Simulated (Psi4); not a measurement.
# doublet AlNH3OF+: levels of theory compared

We compute a comparison of 3 runs (UBLYP/cc-pVDZ, UPBE/cc-pVDZ, USVWN5/cc-pVDZ) of doublet AlNH3OF+. 

The results are computed with Psi4 1.11.

1 further run of the same task is left out (set aside as unsound or not needed).

### 1 The structure to begin with

The species is AlNH3OF+ (7 atoms), meant as a doublet with charge +1. As SMILES of the parent species, `[NH2][Al]([OH])[F]`. The coordinates come from a PBE0-D4/def2-TZVP relaxation. This is one conformer, not always the lowest. That shape belongs to the parent species and isn't relaxed for this state.

Bond lengths: N1–Al2 1.755 Å, Al2–O3 1.685 Å, Al2–F4 1.644 Å, N1–H5 1.006 Å, N1–H6 1.006 Å, O3–H7 0.954 Å. Angles: N1–Al2–O3 124.9°, N1–Al2–F4 118.1°, O3–Al2–F4 117.0°, Al2–N1–H5 123.7°, Al2–N1–H6 125.7°, Al2–O3–H7 124.9°, H5–N1–H6 110.6°.

### 2 Energy and gradient at UBLYP/cc-pVDZ (run 1)

File run.py:

```python
import psi4

psi4.set_memory(2200000000)
psi4.set_num_threads(1)
psi4.set_output_file('output.dat', False)

geom = psi4.geometry("""
1 2
N     -0.569800     0.926800    -0.530800
Al    -0.133300    -0.630000     0.151800
O      1.368400    -1.004200     0.819000
F     -1.265600    -1.822100     0.146500
H     -1.473200     1.130200    -0.925100
H      0.029600     1.732300    -0.586700
H      2.105200    -0.401000     0.879500
symmetry c1
no_reorient
no_com
""")

psi4.set_options({
    'reference': 'uks',
    'puream': True,
    'e_convergence': 1e-09,
    'd_convergence': 1e-08,
    'scf_type': 'pk',
    'dft_radial_points': 99,
    'dft_spherical_points': 590,
    'maxiter': 100,
})

e_tot = psi4.gradient('blyp/cc-pVDZ')
print('gradient / Eh bohr^-1')
print(e_tot.np.round(6))
```

Launch:

```bash
$ python run.py
```

output.dat:

```text
[...]
  Running in c1 symmetry.
[...]
  Nuclear repulsion =  160.681135521526301
[...]
  Multiplicity = 2
[...]
  Nalpha       = 20
  Nbeta        = 19
[...]
    Number of basis functions: 75
[...]
   @UKS iter   1:  -473.39323630897684    4.19576e-02   1.37024e-02 DIIS/ADIIS
[...]
   @UKS iter  17:  -473.81593615127264    2.27374e-13   2.52379e-09 DIIS
[...]
   @S^2 Observed:                7.548206953E-01
[...]
    Orbital Energies [Eh]
    ---------------------
    Alpha Occupied:
       1A    -55.736378     2A    -24.465397     3A    -19.047925
       4A    -14.346945     5A     -4.215236     6A     -2.827766
       7A     -2.824497     8A     -2.823907     9A     -1.228982
      10A     -1.144903    11A     -1.080413    12A     -0.735660
      13A     -0.705836    14A     -0.677192    15A     -0.573296
      16A     -0.566476    17A     -0.537597    18A     -0.534034
      19A     -0.522082    20A     -0.520563
    Alpha Virtual:
      21A     -0.263338    22A     -0.216110    23A     -0.172534
      24A     -0.164455    25A     -0.139755    26A     -0.105557
[...]
  @UKS Final Energy:  -473.81593615127264
   => Energetics <=
    Nuclear Repulsion Energy =            160.6811355215263006
    One-Electron Energy =                -966.8088012309727901
    Two-Electron Energy =                 377.8620828027462721
    DFT Exchange-Correlation Energy =     -45.5503532445723636
    Empirical Dispersion Energy =           0.0000000000000000
    VV10 Nonlocal Energy =                  0.0000000000000000
    Total Energy =                       -473.8159361512726377
[...]
 Multipole Moments:
 ------------------------------------------------------------------------------------
     Multipole            Electronic (a.u.)      Nuclear  (a.u.)        Total (a.u.)
 ------------------------------------------------------------------------------------
 L = 1.  Multiply by 2.5417464519 to convert [e a0] to [Debye]
 Dipole X            :         10.7609793          -10.3993518            0.3616274
 Dipole Y            :         46.2930811          -44.7362425            1.5568387
 Dipole Z            :        -10.8064222           10.3859348           -0.4204874
 Magnitude           :                                                    1.6526738
[...]
  -Total Gradient:
     Atom            X                  Y                   Z
    ------   -----------------  -----------------  -----------------
       1        0.002410561106    -0.023480432842     0.008801860974
       2        0.006809664372     0.042937936519    -0.012048113615
       3       -0.011930626532     0.012368078331    -0.008488703516
       4        0.018363768132     0.011438955714     0.002751861345
       5        0.024717085012    -0.006412133352     0.011063998774
       6       -0.014459789865    -0.023015794555     0.002557625347
       7       -0.025949409774    -0.013863421106    -0.004643363577
[...]
```

Standard output:

```text
gradient / Eh bohr^-1
[[ 0.002411 -0.02348   0.008802]
 [ 0.00681   0.042938 -0.012048]
 [-0.011931  0.012368 -0.008489]
 [ 0.018364  0.011439  0.002752]
 [ 0.024717 -0.006412  0.011064]
 [-0.01446  -0.023016  0.002558]
 [-0.025949 -0.013863 -0.004643]]
```

Run time: 33 s. Hardware: 1 thread of AMD EPYC 7R43 (Zen 3), shared host; peak memory 1 GiB.

### 3 Energy and gradient at UPBE/cc-pVDZ (run 2)

File input.json:

```json
{
  "schema_name": "qcschema_input",
  "schema_version": 1,
  "molecule": {
    "schema_name": "qcschema_molecule",
    "schema_version": 2,
    "symbols": ["N", "Al", "O", "F", "H", "H", "H"],
    "geometry": [-1.07676595, 1.75139817, -1.00306663, -0.25190049, -1.19052746, 0.28686043, 2.58590123, -1.89766297, 1.5476857, -2.39163738, -3.44326997, 0.27684488, -2.78394453, 2.13576847, -1.74818564, 0.05593589, 3.27357257, -1.10870232, 3.97825144, -0.75778018, 1.66201413],
    "molecular_charge": 1,
    "molecular_multiplicity": 2,
    "fix_symmetry": "c1"
  },
  "driver": "gradient",
  "model": {
    "method": "pbe",
    "basis": "cc-pVDZ"
  },
  "keywords": {
    "reference": "uks",
    "puream": true,
    "e_convergence": 1e-09,
    "d_convergence": 1e-08,
    "scf_type": "pk",
    "dft_radial_points": 99,
    "dft_spherical_points": 590,
    "maxiter": 100,
    "scf_properties": ["DIPOLE", "WIBERG_LOWDIN_INDICES", "MULLIKEN_CHARGES"]
  }
}
```

Launch:

```bash
$ psi4 --qcschema input.json -n 1 --memory 2200MB
```

stdout, shortened:

```text
[...]
  Running in c1 symmetry.
[...]
  Nuclear repulsion =  160.681135616105109
[...]
  Multiplicity = 2
[...]
  Nalpha       = 20
  Nbeta        = 19
[...]
    Number of basis functions: 75
[...]
   @UKS iter   1:  -473.08953800823303    4.32356e-04   1.29326e-02 DIIS/ADIIS
[...]
   @UKS iter  17:  -473.46733120038874   -9.09495e-13   2.95982e-09 DIIS
[...]
   @S^2 Observed:                7.547539872E-01
[...]
  @UKS Final Energy:  -473.46733120038874
   => Energetics <=
    Nuclear Repulsion Energy =            160.6811356161051094
    One-Electron Energy =                -966.7557726442141757
    Two-Electron Energy =                 377.7930534850115691
    DFT Exchange-Correlation Energy =     -45.1857476572913015
    Empirical Dispersion Energy =           0.0000000000000000
    VV10 Nonlocal Energy =                  0.0000000000000000
    Total Energy =                       -473.4673312003887418
[...]
 Multipole Moments:
[...]
  Mulliken Charges: (a.u.)
   Center  Symbol    Alpha    Beta     Spin     Total
       1     N     3.86866  3.09277  0.77589  0.03857
       2    AL     6.06716  6.10565 -0.03848  0.82719
       3     O     4.23883  3.94149  0.29734 -0.18032
       4     F     4.63580  4.62519  0.01061 -0.26099
       5     H     0.39400  0.41376 -0.01976  0.19223
       6     H     0.40087  0.42067 -0.01980  0.17846
       7     H     0.39468  0.40047 -0.00579  0.20486
   Total alpha = 20.00000, Total beta = 19.00000, Total charge =  1.00000
  Wiberg Bond Indices using Orthogonal Lowdin Orbitals:
[...]
  -Total Gradient:
     Atom            X                  Y                   Z
    ------   -----------------  -----------------  -----------------
       1        0.002478259266    -0.023451623519     0.008816461328
       2        0.005624040181     0.042625058595    -0.012368931367
       3       -0.012183067838     0.011800550821    -0.008387227276
       4        0.018358743106     0.011275333812     0.002805259539
       5        0.024521214582    -0.006263556094     0.010943331773
       6       -0.014384171276    -0.022697780856     0.002477508380
       7       -0.024456398458    -0.013325338690    -0.004288621336
[...]
```

The result, in JSON:

```text
{
 "driver": "gradient",
 "model": {
  "method": "pbe",
  "basis": "cc-pVDZ"
 },
 "success": true,
 "return_result": [0.002478259266465027, -0.023451623519303272, 0.008816461327867134, 0.005624040180744885, 0.042625058595351484, -0.012368931366664771, -0.01218306783775433, 0.011800550821279843, -0.008387227276377855, 0.01835874310577995, 0.011275333812356902, 0.0028052595390080214, 0.024521214582285733, -0.006263556094329548, 0.01094333177291773, -0.014384171276141555, -0.02269778085648, 0.002477508379982802, -0.024456398458188033, -0.013325338690482663, -0.004288621336407346],
 "properties": {
  "calcinfo_nbasis": 75,
  "calcinfo_nmo": 75,
  "calcinfo_nalpha": 20,
  "calcinfo_nbeta": 19,
  "calcinfo_natom": 7,
  "nuclear_repulsion_energy": 160.6811356161051,
  "return_energy": -473.46733120038874,
  "return_gradient": [0.002478259266465027, -0.023451623519303272, 0.008816461327867134, 0.005624040180744885, 0.042625058595351484, -0.012368931366664771, -0.01218306783775433, 0.011800550821279843, -0.008387227276377855, 0.01835874310577995, 0.011275333812356902, 0.0028052595390080214, 0.024521214582285733, -0.006263556094329548, 0.01094333177291773, -0.014384171276141555, -0.02269778085648, 0.002477508379982802, -0.024456398458188033, -0.013325338690482663, -0.004288621336407346],
  "scf_one_electron_energy": -966.7557726442142,
  "scf_two_electron_energy": 377.79305348501157,
  "scf_xc_energy": -45.1857476572913,
  "scf_dipole_moment": [0.6620104700273837, 2.8214483266656547, -0.7149646230929874],
  "scf_total_energy": -473.46733120038874,
  "scf_total_gradient": [0.002478259266465027, -0.023451623519303272, 0.008816461327867134, 0.005624040180744885, 0.042625058595351484, -0.012368931366664771, -0.01218306783775433, 0.011800550821279843, -0.008387227276377855, 0.01835874310577995, 0.011275333812356902, 0.0028052595390080214, 0.024521214582285733, -0.006263556094329548, 0.01094333177291773, -0.014384171276141555, -0.02269778085648, 0.002477508379982802, -0.024456398458188033, -0.013325338690482663, -0.004288621336407346],
  "scf_iterations": 17
 }
}
```

It took 35 s on 1 thread of AMD EPYC 7R43 (Zen 3), shared host; peak memory 1 GiB.

### 4 Energy and gradient at USVWN5/cc-pVDZ (run 3)

File job.in:

```
memory 2.2 GB

molecule {
  1 2
  N     -0.569800     0.926800    -0.530800
  Al    -0.133300    -0.630000     0.151800
  O      1.368400    -1.004200     0.819000
  F     -1.265600    -1.822100     0.146500
  H     -1.473200     1.130200    -0.925100
  H      0.029600     1.732300    -0.586700
  H      2.105200    -0.401000     0.879500
  symmetry c1
}

set basis cc-pVDZ
set reference uks
set puream true
set e_convergence 1e-09
set d_convergence 1e-08
set scf_type pk
set dft_radial_points 99
set dft_spherical_points 590
set maxiter 100

result, w = gradient("scf", dft_functional={"name": "SVWN5", "x_functionals": {"LDA_X": {}}, "c_functionals": {"LDA_C_VWN": {}}}, return_wfn=True)
print_variables()
```

Launch:

```bash
$ psi4 -n 1 job.in job.out
```

job.out, shortened:

```text
[...]
  Running in c1 symmetry.
[...]
  Nuclear repulsion =  160.681135521526329
[...]
  Multiplicity = 2
[...]
  Nalpha       = 20
  Nbeta        = 19
[...]
    Number of basis functions: 75
[...]
   @UKS iter   1:  -470.78088973400850    3.58642e-02   1.28509e-02 DIIS/ADIIS
[...]
   @UKS iter  18:  -471.15634161029163   -1.30740e-12   3.36699e-09 DIIS
[...]
   @S^2 Observed:                7.532471738E-01
[...]
  @UKS Final Energy:  -471.15634161029163
   => Energetics <=
    Nuclear Repulsion Energy =            160.6811355215263291
    One-Electron Energy =                -966.6326708817302915
    Two-Electron Energy =                 377.6212987278105970
    DFT Exchange-Correlation Energy =     -42.8261049778983036
    Empirical Dispersion Energy =           0.0000000000000000
    VV10 Nonlocal Energy =                  0.0000000000000000
    Total Energy =                       -471.1563416102916335
[...]
 Multipole Moments:
 ------------------------------------------------------------------------------------
     Multipole            Electronic (a.u.)      Nuclear  (a.u.)        Total (a.u.)
 ------------------------------------------------------------------------------------
 L = 1.  Multiply by 2.5417464519 to convert [e a0] to [Debye]
 Dipole X            :         -1.3884490            2.1020419            0.7135930
 Dipole Y            :         -2.4122591            5.2268855            2.8146264
 Dipole Z            :          0.3143751           -1.0084989           -0.6941238
 Magnitude           :                                                    2.9854890
[...]
  -Total Gradient:
     Atom            X                  Y                   Z
    ------   -----------------  -----------------  -----------------
       1       -0.001132532517    -0.011677916412     0.003541818312
       2        0.008033845279     0.041597597134    -0.011156149253
       3       -0.001397207105     0.012000397267    -0.004575570958
       4        0.010832670307     0.003808186375     0.002616781659
       5        0.027666143246    -0.005856434715     0.011939037318
       6       -0.016850317879    -0.024636381362     0.002243676401
       7       -0.027186197747    -0.015264770464    -0.004611740043
[...]
```

Run time: 29 s. Hardware: 1 thread of AMD EPYC 7R43 (Zen 3), shared host; peak memory 0.54 GiB.

### 5 All runs side by side

| run | level | energy (Eh) | HOMO energy (eV) | LUMO energy (eV) | ⟨S²⟩ | wall time |
| --- | --- | --- | --- | --- | --- | --- |
| 1 | UBLYP/cc-pVDZ | -473.815936 | -13.78 | -13.39 | 0.755 | 33 s |
| 2 | UPBE/cc-pVDZ | -473.467331 | -13.91 | -13.53 | 0.755 | 35 s |
| 3 | USVWN5/cc-pVDZ | -471.156342 | -14.23 | -13.91 | 0.753 | 29 s |

### 6 Results

| quantity | value |
| --- | --- |
| run 3: total energy | -471.15634 Eh |
| run 3: HOMO energy (highest over α and β) | -14.23 eV |
| run 3: LUMO energy (lowest over α and β) | -13.91 eV |
| run 3: ⟨S²⟩ | 0.753 |
| run 3: largest force on an atom | 2.253 eV/Å |

In words: Totals of different functionals can't be ranked against each other. All runs together took 97 s, the longest 35 s.
